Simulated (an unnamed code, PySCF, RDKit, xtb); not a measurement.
# Solving CH2BrSi+, step by step, part 2 of 2

Given the formula CH2BrSi+ (charge +1) and nothing else, which arrangement of the atoms is the most stable in the gas at 298.15 K, and what are its properties?

xtb, the unnamed code and PySCF; isolated molecules. Earlier steps stand in the parts before.

**12. Density, orbitals and dipole (PBE0/def2-TZVPD)**

The input, input.yaml:

```yaml
crystal:
  periodic: [false, false, false]
  atoms:
    - symbol: C
      position_ang: [0.597411, 0.244742, -0.898512]
    - symbol: Br
      position_ang: [1.113866, -0.065053, 1.039789]
    - symbol: Si
      position_ang: [-0.559679, -1.092342, -0.266170]
    - symbol: H
      position_ang: [1.462174, 0.004021, -1.516147]
    - symbol: H
      position_ang: [0.272228, 1.280192, -0.995129]
basis:
  gaussian:
    orbitals: def2-TZVPD
total_charge: 1
output: {forces: true, orbitals: {seedname: orbitals}}
hamiltonian:
  xc: {name: PBE0}
```

Started as:

```bash
$ dft run input.yaml --threads 2 --pin off --max-ram 4350MiB --events-out events.jsonl --progress --plain --runs-dir runs
```

The program printed, shortened:

```text
Warning: RAYON_NUM_THREADS=2 ignored (pool sized by the plan → 2); use --threads N
Functional definition: PBE0
  name "PBE0"
[...]
1044 factors; their error is unknown
[...]
mean field -78972.38269151 eV, -2902.1815345095 hartree, gradient 6.5e-5 eV, S^2 0.000000; 0 other end points of the search recorded, 0 dependent functions left out
[...]
reference -78972.38271694 eV, -2902.1815354440 hartree; 28, 28 occupied and 127, 127 virtual orbitals, 1044 factors
Total energy: -78972.38271694 eV, -2902.1815354440 hartree
Atom 0 at     0.597411     0.244742    -0.898512 Å, force     0.056127    -0.051132     0.253406 eV/Å
Atom 1 at     1.113866    -0.065053     1.039789 Å, force    -0.049960     0.045665    -0.225918 eV/Å
Atom 2 at    -0.559679    -1.092342    -0.266170 Å, force     0.015469     0.027239    -0.031381 eV/Å
Atom 3 at     1.462174     0.004021    -1.516147 Å, force    -0.005554    -0.016527    -0.000371 eV/Å
Atom 4 at     0.272228     1.280192    -0.995129 Å, force    -0.016082    -0.005246     0.004263 eV/Å
Dipole moment:    -0.412776    -0.121284    -0.645656 e Å
```

Wall time 2.5 s (2 threads of Intel Xeon Platinum 8488C (Sapphire Rapids), shared host).

**13. Frequencies after a tight-binding relaxation (GFN2-xTB)**

The input, start.xyz:

```xyz
5
c908
C      0.597411     0.244742    -0.898512
Br     1.113866    -0.065053     1.039789
Si    -0.559679    -1.092342    -0.266170
H      1.462174     0.004021    -1.516147
H      0.272228     1.280192    -0.995129
```

Started as:

```bash
$ xtb start.xyz --gfn 2 --ohess tight --chrg 1
```

The program printed, shortened:

```text
* xtb version 6.7.1
[...]
          :  # basis functions                  26          :
[...]
          :  # electrons                        16          :
[...]
          :  Hamiltonian                  GFN2-xTB          :
[...]
          :  net charge                          1          :
          :  unpaired electrons                  0          :
[...]
   *** convergence criteria satisfied after 17 iterations ***
[...]
   *** GEOMETRY OPTIMIZATION CONVERGED AFTER 6 ITERATIONS ***
[...]
   *** convergence criteria satisfied after 3 iterations ***
[...]
         ::                     SUMMARY                     ::
         :::::::::::::::::::::::::::::::::::::::::::::::::::::
         :: total energy              -8.458472648195 Eh    ::
         :: gradient norm              0.000063132655 Eh/a0 ::
         :: HOMO-LUMO gap              2.455818185617 eV    ::
         ::.................................................::
         :: SCC energy                -8.507014071974 Eh    ::
         :: -> isotropic ES            0.113085656249 Eh    ::
         :: -> anisotropic ES         -0.004095681709 Eh    ::
         :: -> anisotropic XC         -0.002551667132 Eh    ::
         :: -> dispersion             -0.002478352934 Eh    ::
         :: repulsion energy           0.048541423779 Eh    ::
         :: add. restraining           0.000000000000 Eh    ::
         :: total charge               1.000000000000 e     ::
         :::::::::::::::::::::::::::::::::::::::::::::::::::::
[...]
         8        2.0000           -0.6299988             -17.1431 (HOMO)
         9                         -0.5397498             -14.6873 (LUMO)
[...]
     #   Z          covCN         q      C6AA      α(0)
     1   6 C        3.631    -0.093    22.718     6.862
     2  35 Br       1.625     0.059   183.402    21.836
     3  14 Si       1.591     0.696   173.214    28.010
     4   1 H        0.925     0.169     1.271     1.763
     5   1 H        0.925     0.169     1.271     1.763
[...]
          | TOTAL ENERGY               -8.458472648197 Eh   |
          | TOTAL ENTHALPY             -8.427927828053 Eh   |
          | TOTAL FREE ENERGY          -8.460952180866 Eh   |
          | GRADIENT NORM               0.000063179342 Eh/α |
[...]
```

**14. Electronic excitations (TD-B3LYP/def2-SVPD)**

An in-house driver calls PySCF's response routines at TD-B3LYP/def2-SVPD; it has no typed input.

The program printed:

```text
coarse grid: 23872 points
cycle   1  E = -2902.2132008797  dE = -5.832e-01  |g| = 3.023e-01  |ddm| = 2.643e+00
cycle   2  E = -2902.2199654643  dE = -6.765e-03  |g| = 2.760e-01  |ddm| = 1.033e+00
cycle   3  E = -2902.2405387175  dE = -2.057e-02  |g| = 5.127e-02  |ddm| = 4.699e-01
cycle   4  E = -2902.2412236876  dE = -6.850e-04  |g| = 1.962e-02  |ddm| = 7.954e-02
cycle   5  E = -2902.2413111009  dE = -8.741e-05  |g| = 8.110e-03  |ddm| = 2.729e-02
cycle   6  E = -2902.2413297089  dE = -1.861e-05  |g| = 2.068e-03  |ddm| = 1.253e-02
cycle   7  E = -2902.2413309582  dE = -1.249e-06  |g| = 3.532e-04  |ddm| = 3.789e-03
final grid: 46952 points
cycle   8  E = -2902.2413329499  dE = -4.350e-09  |g| = 4.105e-04  |ddm| = 1.491e-03
cycle   9  E = -2902.2413329192  dE =  3.076e-08  |g| = 5.402e-04  |ddm| = 1.463e-03
cycle  10  E = -2902.2413330009  dE = -8.176e-08  |g| = 9.157e-05  |ddm| = 8.340e-04
cycle  11  E = -2902.2413330032  dE = -2.333e-09  |g| = 1.501e-05  |ddm| = 1.085e-04
cycle  12  E = -2902.2413330033  dE = -5.411e-11  |g| = 1.984e-06  |ddm| = 1.903e-05
converged SCF energy = -2902.2413330033

Static polarisability (au): isotropic 51.572, principal 40.448 50.051 64.218

Singlet excitations
state   eV       nm        f      main configurations
  1   3.8789    319.6   0.02008   H->L 0.95
  2   4.6867    264.5   0.00684   H-1->L 0.95
  3   4.9394    251.0   0.00509   H-2->L 0.96
  4   5.4949    225.6   0.00069   H->L+1 0.73, H->L+2 0.22
  5   5.8554    211.7   0.04419   H->L+2 0.67, H->L+1 0.24
  6   6.1182    202.6   0.00280   H-1->L+2 0.54, H-1->L+1 0.45
  7   6.2261    199.1   0.00080   H-1->L+1 0.54, H-1->L+2 0.45
  8   6.5971    187.9   0.00608   H-2->L+2 0.56, H-2->L+1 0.43

Triplet excitations (Tamm-Dancoff, eV): 2.5926 4.2652 4.4284
```

The roots found:

| excited state | energy (eV) | strength |
| --- | --- | --- |
| 1 | 3.879 | 0.0201 |
| 2 | 4.687 | 0.0068 |
| 3 | 4.939 | 0.0051 |
| 4 | 5.495 | 0.0007 |
| 5 | 5.855 | 0.0442 |
| 6 | 6.118 | 0.0028 |
| 7 | 6.226 | 0.0008 |
| 8 | 6.597 | 0.0061 |

**15. NMR shieldings (GIAO PBE0/pcSseg-1)**

An in-house driver calls PySCF's response routines at GIAO PBE0/pcSseg-1; it has no typed input.

The program printed:

```text
coarse grid: 23872 points
cycle   1  E = -2901.8240284847  dE = -6.999e-01  |g| = 7.586e-01  |ddm| = 2.234e+00
cycle   2  E = -2901.8394361655  dE = -1.541e-02  |g| = 4.631e-01  |ddm| = 9.140e-01
cycle   3  E = -2901.8590643379  dE = -1.963e-02  |g| = 8.879e-02  |ddm| = 4.050e-01
cycle   4  E = -2901.8598808793  dE = -8.165e-04  |g| = 4.464e-02  |ddm| = 1.042e-01
cycle   5  E = -2901.8604813413  dE = -6.005e-04  |g| = 4.858e-03  |ddm| = 4.335e-02
cycle   6  E = -2901.8604870766  dE = -5.735e-06  |g| = 1.444e-03  |ddm| = 5.730e-03
final grid: 46952 points
cycle   7  E = -2901.8604996768  dE =  2.049e-07  |g| = 1.730e-03  |ddm| = 3.959e-03
cycle   8  E = -2901.8604991830  dE =  4.938e-07  |g| = 2.257e-03  |ddm| = 4.635e-03
cycle   9  E = -2901.8605005204  dE = -1.337e-06  |g| = 2.564e-04  |ddm| = 2.646e-03
cycle  10  E = -2901.8605005370  dE = -1.662e-08  |g| = 3.373e-05  |ddm| = 2.566e-04
cycle  11  E = -2901.8605005373  dE = -3.129e-10  |g| = 2.365e-06  |ddm| = 2.915e-05
converged SCF energy = -2901.8605005373

GIAO shielding tensors (ppm)
atom      isotropic    diamagn.    paramagn.     s11        s22        s33       span
  0 C      103.302     258.320    -155.018     57.483    118.768    133.657     76.174
  1 Br    2380.407    3123.468    -743.061   1362.004   2125.460   3653.757   2291.753
  2 Si      79.258     871.244    -791.986   -583.845    330.317    491.303   1075.148
  3 H       26.102      27.682      -1.580     20.126     24.424     33.758     13.632
  4 H       26.102      28.543      -2.440     20.126     24.424     33.757     13.632
```

Isotropic shieldings (absolute, not shifts; non-relativistic, which misses 10 ppm and more beside bromine and heavier atoms):

| atoms | shielding (ppm) |
| --- | --- |
| C1 | 103.3 |
| Br2 | 2380.4 |
| Si3 | 79.3 |
| H4 | 26.10 |
| H5 | 26.10 |

**16. One electron fewer at the same geometry (PBE0/def2-TZVPD)**

Changes to input.yaml since step 12:

```diff
@@ -16,4 +16,6 @@
     orbitals: def2-TZVPD
-total_charge: 1
-output: {forces: true, orbitals: {seedname: orbitals}}
+total_charge: 2
+magnetization:
+  spin_polarized: true
+  initial_magnetization: 1
 hamiltonian:
```

Started as:

```bash
$ dft run input.yaml --threads 2 --pin off --max-ram 4350MiB --events-out events.jsonl --progress --plain --runs-dir runs
```

The program printed:

```text
Warning: RAYON_NUM_THREADS=2 ignored (pool sized by the plan → 2); use --threads N
[... 2 set-up lines as earlier in the session ...]
  parameter a = 0.25
  parameter kappa = 0.804
  parameter beta = 0.06672455060314922
  exchange = (1 - a)*pbe_x(kappa = kappa, mu = beta*pi^2/3) + a*exact_x
  correlation = pbe_c(beta = beta)
1044 factors; their error is unknown
mean field evaluation 1: about -78935.4479 eV, gradient 6.3e1 eV
mean field evaluation 2: about -78839.3602 eV, gradient 1.1e2 eV
mean field evaluation 4: about -78955.1721 eV, gradient 1.0e1 eV
mean field evaluation 8: about -78955.8369 eV, gradient 2.8e-1 eV
mean field evaluation 16: about -78956.1497 eV, gradient 4.3e-3 eV
mean field evaluation 32: about -78954.9272 eV, gradient 8.3e0 eV
mean field -78956.14967926 eV, -2901.5849823125 hartree, gradient 5.0e-5 eV, S^2 0.759601; 4 other end points of the search recorded, 0 dependent functions left out
reference -78956.14970507 eV, -2901.5849832608 hartree; 28, 27 occupied and 127, 128 virtual orbitals, 1044 factors
Total energy: -78956.14970507 eV, -2901.5849832608 hartree
```

It took 6.3 s on 2 threads of Intel Xeon Platinum 8488C (Sapphire Rapids), shared host; peak memory 0.48 GiB.

Difference from the parent: 16.23 eV.

**17. One electron more at the same geometry (PBE0/def2-TZVPD)**

Changes to input.yaml since step 16:

```diff
@@ -16,3 +16,2 @@
     orbitals: def2-TZVPD
-total_charge: 2
 magnetization:
@@ -21,2 +20,4 @@
 hamiltonian:
-  xc: {name: PBE0}
+  xc: pbe0
+scf:
+  lower_state_search: off
```

Started as:

```bash
$ dft run input.yaml --threads 2 --pin off --max-ram 4350MiB --events-out events.jsonl --progress --plain --runs-dir runs
```

The program printed, shortened:

```text
Warning: RAYON_NUM_THREADS=2 ignored (pool sized by the plan → 2); use --threads N
[... 2 set-up lines as earlier in the session ...]
[...]
1044 factors; their error is unknown
[...]
mean field -78979.12669157 eV, -2902.4293719402 hartree, gradient 7.8e-6 eV, S^2 0.759329; 0 other end points of the search recorded, 0 dependent functions left out
reference -78979.12672243 eV, -2902.4293730744 hartree; 29, 28 occupied and 126, 127 virtual orbitals, 1044 factors
Total energy: -78979.12672243 eV, -2902.4293730744 hartree
Checks for a lower state left out: stability, starts, cluster_reference, orbital_swaps, neighbouring_geometries, increment
```

Run time: 2.7 s. Hardware: 2 threads of Intel Xeon Platinum 8488C (Sapphire Rapids), shared host; peak memory 0.44 GiB.

Parent less the species with the added electron: 6.74 eV.

**18. The triplet at the same geometry (PBE0/def2-TZVPD)**

The input, input.yaml:

```yaml
crystal:
  periodic: [false, false, false]
  atoms:
    - {symbol: C, position_ang: [0.597411, 0.244742, -0.898512]}
    - {symbol: Br, position_ang: [1.113866, -0.065053, 1.039789]}
    - {symbol: Si, position_ang: [-0.559679, -1.092342, -0.266170]}
    - {symbol: H, position_ang: [1.462174, 0.004021, -1.516147]}
    - {symbol: H, position_ang: [0.272228, 1.280192, -0.995129]}
basis:
  gaussian:
    orbitals: def2-TZVPD
total_charge: 1
magnetization:
  spin_polarized: true
  initial_magnetization: 2
hamiltonian:
  xc: pbe0
```

Started as:

```bash
$ dft run input.yaml --threads 2 --pin off --max-ram 4350MiB --events-out events.jsonl --progress --plain --runs-dir runs
```

The program printed, shortened:

```text
Warning: RAYON_NUM_THREADS=2 ignored (pool sized by the plan → 2); use --threads N
[... 7 set-up lines as earlier in the session ...]
1044 factors; their error is unknown
mean field evaluation 1: about -78949.2035 eV, gradient 5.8e1 eV
mean field evaluation 2: about -78831.7418 eV, gradient 1.2e2 eV
mean field evaluation 4: about -78961.7140 eV, gradient 3.4e1 eV
mean field evaluation 8: about -78969.5738 eV, gradient 5.3e-1 eV
mean field evaluation 16: about -78969.8894 eV, gradient 2.7e-3 eV
mean field -78969.88936168 eV, -2902.0899063282 hartree, gradient 1.4e-5 eV, S^2 2.005496; 0 other end points of the search recorded, 0 dependent functions left out
reference -78969.88938910 eV, -2902.0899073360 hartree; 29, 27 occupied and 126, 128 virtual orbitals, 1044 factors
Total energy: -78969.88938910 eV, -2902.0899073360 hartree
```

Wall time 4.5 s (2 threads of Intel Xeon Platinum 8488C (Sapphire Rapids), shared host); peak memory 0.48 GiB.

It lies 2.49 eV above the singlet.

**19. Stability of the closed-shell solution (PBE0/def2-SVP)**

The input, input.xyz:

```xyz
5
CH2BrSi
C      0.597411     0.244742    -0.898512
Br     1.113866    -0.065053     1.039789
Si    -0.559679    -1.092342    -0.266170
H      1.462174     0.004021    -1.516147
H      0.272228     1.280192    -0.995129
```

The input, run.py:

```python
# CH2BrSi
from pyscf import gto, dft

mol = gto.Mole()
mol.atom = 'input.xyz'
mol.verbose = 3
mol.charge = 1
mol.max_memory = 3100
mol.basis = 'def2-svp'
mol.build()

mf = dft.RKS(mol)
mf.xc = 'pbe0'
mf = mf.density_fit(auxbasis='def2-universal-jkfit')
mf.grids.level = 3
mf.max_cycle = 100
mf.kernel()
if not mf.converged:
    mf = mf.newton().run(mf.mo_coeff, mf.mo_occ)

e_final = mf.e_tot
print(f'total energy: {e_final:.8f} hartree')
mo_i, mo_e, stable_i, stable_e = mf.stability(internal=True, external=True, return_status=True)
print('stable: internal', stable_i, 'external', stable_e)
```

Started as:

```bash
$ OMP_NUM_THREADS=2 python run.py
```

The program printed:

```text
converged SCF energy = -2901.72040134226
total energy: -2901.72040134 hartree
<class 'pyscf.df.df_jk.DFRKS'> wavefunction is stable in the internal stability analysis
<class 'pyscf.df.df_jk.DFRKS'> wavefunction is stable in the real -> complex stability analysis
<class 'pyscf.df.df_jk.DFRKS'> wavefunction is stable in the RHF/RKS -> UHF/UKS stability analysis
stable: internal True external True
```

**20. What came out**

The summary covers parts 1 to 2.

```
                                                      quantity                                                                   value
                                        lowest structure found                                          [CH2]1[Si][Br]1 ‡, singlet, Cs
                                                 next finalist                           C=[Si+]Br, singlet, 13.2 kcal/mol higher in G
                     share at equilibrium, among the finalists                                                                 100.0 %
                                                        funnel  14 starts, 6 minima at GFN2-xTB, 8 screening runs, 3 relaxed, 3 ranked
harmonic wavenumbers, lowest and highest (r2SCAN-D4/def2-TZVP)                                                       318 and 3185 cm⁻¹
                           rotational constants, same geometry                                              0.5031, 0.135, 0.1088 cm⁻¹
                                 HOMO energy (PBE0/def2-TZVPD)                                                               -13.98 eV
                                 LUMO energy (PBE0/def2-TZVPD)                                                                -8.76 eV
                               HOMO–LUMO gap (PBE0/def2-TZVPD)                                                                 5.22 eV
                        lowest excitation (TD-B3LYP/def2-SVPD)                                                     3.88 eV (f = 0.020)
                  strongest of the states computed, same level                                                     5.86 eV (f = 0.044)
           lowest triplet excitation, same level, Tamm-Dancoff                                                                 2.59 eV
                                    vertical ionisation energy                                                                16.23 eV
                vertical recombination energy (electron added)                                                                 6.74 eV
                                 vertical triplet less singlet                                                                +2.49 eV
```

**Reading.** `[CH2]1[Si][Br]1` ‡ comes out lowest. It came from a random start; the drawn patterns missed it. Among the finalists first place is clear (13.2 kcal/mol); structures outside the list aren't covered. r2SCAN-D4/def2-SVP, r2SCAN-D4/def2-TZVP and MP2/def2-TZVPP already put its bonding pattern lowest among the structures in one piece; HF/def2-TZVPP favours the triplet C=[Si+]Br. The search is not exhaustive (a finite list of starts, one conformer a finalist), so a lower isomer can't be ruled out.

‡ marks the bonded skeleton alone, with all bonds drawn single: no Lewis structure was assigned that passes a check against the bond lengths.
